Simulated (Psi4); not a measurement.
# CoCl2 (SMILES [Cl][Co][Cl]): U-r2SCAN/def2-SVP (sweep point 1)

What is the vertical quartet–doublet gap of CoCl2 at U-r2SCAN/def2-SVP (sweep point 1)? 

The calculation is run with Psi4 1.11.

1 further run of the same task is left out (it didn't finish).

## 1. The molecule

The species is CoCl2 (3 atoms), meant as a quartet with charge 0. As SMILES, `[Cl][Co][Cl]`. The shape comes from GFN2-xTB, which is rough for such elements, and wasn't checked as a minimum.

Bond lengths: Co1–Cl2 1.947 Å, Co1–Cl3 1.948 Å. Angles: Cl2–Co1–Cl3 180.0°.

## 2. A single-point energy at U-r2SCAN/def2-SVP (sweep point 1)

Contents of job.in:

```
memory 1.6 GB

molecule mol {
  0 4
  Co     0.00032125     0.00018897     0.00043464
  Cl    -0.02828920    -0.03541347     3.67961802
  Cl     0.02794905     0.03522449    -3.68007155
  units bohr
  symmetry c1
}

set reference uks
set puream true
set scf_type pk
set dft_radial_points 99
set dft_spherical_points 590
set maxiter 150

energy('r2scan/def2-SVP')
print_variables()
```

Run with:

```
$ psi4 -i job.in -o job.out -n 1
```

job.out:

```text
[...]
  Running in c1 symmetry.
[...]
  Nuclear repulsion =  288.713282683291482
[...]
  Multiplicity = 4
[...]
  Nalpha       = 32
  Nbeta        = 29
[...]
    Number of basis functions: 67
[...]
   @UKS iter   1: -2296.87842079455231    5.07546e+00   4.97665e-02 ADIIS/DIIS
[...]
   @UKS iter  22: -2302.71509466501993   -4.03711e-08   5.47056e-07 DIIS
[...]
   @S^2 Observed:                3.757730785E+00
[...]
    Orbital Energies [Eh]
    ---------------------
    Alpha Occupied:
       1A   -277.116889     2A   -101.172686     3A   -101.172597
       4A    -32.819489     5A    -28.441792     6A    -28.441790
       7A    -28.437742     8A     -9.374915     9A     -9.374809
      10A     -7.120166    11A     -7.120066    12A     -7.119043
      13A     -7.119043    14A     -7.118940    15A     -7.118940
      16A     -3.845934    17A     -2.521584    18A     -2.516809
      19A     -2.516804    20A     -0.799600    21A     -0.780537
      22A     -0.434852    23A     -0.413136    24A     -0.413135
      25A     -0.378784    26A     -0.340745    27A     -0.328211
      28A     -0.327455    29A     -0.327455    30A     -0.285546
      31A     -0.279892    32A     -0.279891
[...]
  @UKS Final Energy: -2302.71509466501993
   => Energetics <=
    Nuclear Repulsion Energy =            288.7132826832914816
    One-Electron Energy =               -3760.5082334896287648
    Two-Electron Energy =                1284.9620994150300248
    DFT Exchange-Correlation Energy =    -115.8822432737124615
    Empirical Dispersion Energy =           0.0000000000000000
    VV10 Nonlocal Energy =                  0.0000000000000000
    Total Energy =                      -2302.7150946650199330
[...]
 Multipole Moments:
 ------------------------------------------------------------------------------------
     Multipole            Electronic (a.u.)      Nuclear  (a.u.)        Total (a.u.)
 ------------------------------------------------------------------------------------
 L = 1.  Multiply by 2.5417464519 to convert [e a0] to [Debye]
 Dipole X            :         -0.0008044            0.0005080           -0.0002964
 Dipole Y            :          0.0018310           -0.0005923            0.0012387
 Dipole Z            :          0.0000000            0.0000000            0.0000000
 Magnitude           :                                                    0.0012737
[...]
```

Run time: 25 s. Hardware: 1 thread of Intel Xeon Platinum 8375C at 2.90GHz (Ice Lake), shared host; peak memory 0.82 GiB.

## 3. The doublet

Contents of input.dat:

```
memory 1.6 GB

molecule geom {
  0 2
  Co     0.00032125     0.00018897     0.00043464
  Cl    -0.02828920    -0.03541347     3.67961802
  Cl     0.02794905     0.03522449    -3.68007155
  units bohr
  symmetry c1
}

set basis def2-SVP
set reference uks
set puream true
set scf_type pk
set dft_radial_points 99
set dft_spherical_points 590
set maxiter 150

energy('r2scan')
```

Run with:

```
$ psi4 input.dat output.dat -n 1
```

output.dat:

```text
[...]
  Running in c1 symmetry.
[...]
  Nuclear repulsion =  288.713282683291482
[...]
  Multiplicity = 2
[...]
  Nalpha       = 31
  Nbeta        = 30
[...]
    Number of basis functions: 67
[...]
   @UKS iter   1: -2296.79634216599015    5.15754e+00   4.99120e-02 DIIS/ADIIS
[...]
   @UKS iter  53: -2302.67092335845928   -4.01678e-09   5.76035e-07 DIIS
[...]
   @S^2 Observed:                1.753322628E+00
[...]
    Orbital Energies [Eh]
    ---------------------
    Alpha Occupied:
       1A   -277.102029     2A   -101.176488     3A   -101.176403
       4A    -32.777662     5A    -28.414058     6A    -28.400782
       7A    -28.400776     8A     -9.378192     9A     -9.378091
      10A     -7.123220    11A     -7.123124    12A     -7.122707
      13A     -7.122706    14A     -7.122608    15A     -7.122607
      16A     -3.764689    17A     -2.484281    18A     -2.417737
      19A     -2.417732    20A     -0.799785    21A     -0.782849
      22A     -0.416607    23A     -0.385991    24A     -0.385974
      25A     -0.340939    26A     -0.329409    27A     -0.329406
      28A     -0.309156    29A     -0.265475    30A     -0.265459
      31A     -0.247734
[...]
  @UKS Final Energy: -2302.67092335845928
   => Energetics <=
    Nuclear Repulsion Energy =            288.7132826832914816
    One-Electron Energy =               -3760.8531218574335071
    Two-Electron Energy =                1285.3009392422054589
    DFT Exchange-Correlation Energy =    -115.8320234265225110
    Empirical Dispersion Energy =           0.0000000000000000
    VV10 Nonlocal Energy =                  0.0000000000000000
    Total Energy =                      -2302.6709233584592766
[...]
 Multipole Moments:
 ------------------------------------------------------------------------------------
     Multipole            Electronic (a.u.)      Nuclear  (a.u.)        Total (a.u.)
 ------------------------------------------------------------------------------------
 L = 1.  Multiply by 2.5417464519 to convert [e a0] to [Debye]
 Dipole X            :         -0.0007825            0.0005080           -0.0002745
 Dipole Y            :          0.0018125           -0.0005923            0.0012202
 Dipole Z            :          0.0000004            0.0000000            0.0000004
 Magnitude           :                                                    0.0012507
[...]
```

It took 52 s on 1 thread of Intel Xeon Platinum 8375C at 2.90GHz (Ice Lake), shared host; peak memory 0.82 GiB.

## 4. Results

At U-r2SCAN/def2-SVP (sweep point 1):

```
                                        quantity           value
                           quartet: total energy  -2302.71509 Eh
                          quartet: dipole moment          0.00 D
     quartet: HOMO energy (highest over α and β)        -6.69 eV
      quartet: LUMO energy (lowest over α and β)        -4.83 eV
                                   quartet: ⟨S²⟩           3.758
                           doublet: total energy  -2302.67092 Eh
                          doublet: dipole moment          0.00 D
     doublet: HOMO energy (highest over α and β)        -6.74 eV
      doublet: LUMO energy (lowest over α and β)        -5.62 eV
                                   doublet: ⟨S²⟩           1.753
vertical energy of the doublet above the quartet        1.202 eV
```

At this shape the doublet lies 1.20 eV (28 kcal/mol) above the quartet. ⟨S²⟩ (doublet) is 1.75 where a pure doublet has 0.75: the reference is spin-contaminated.
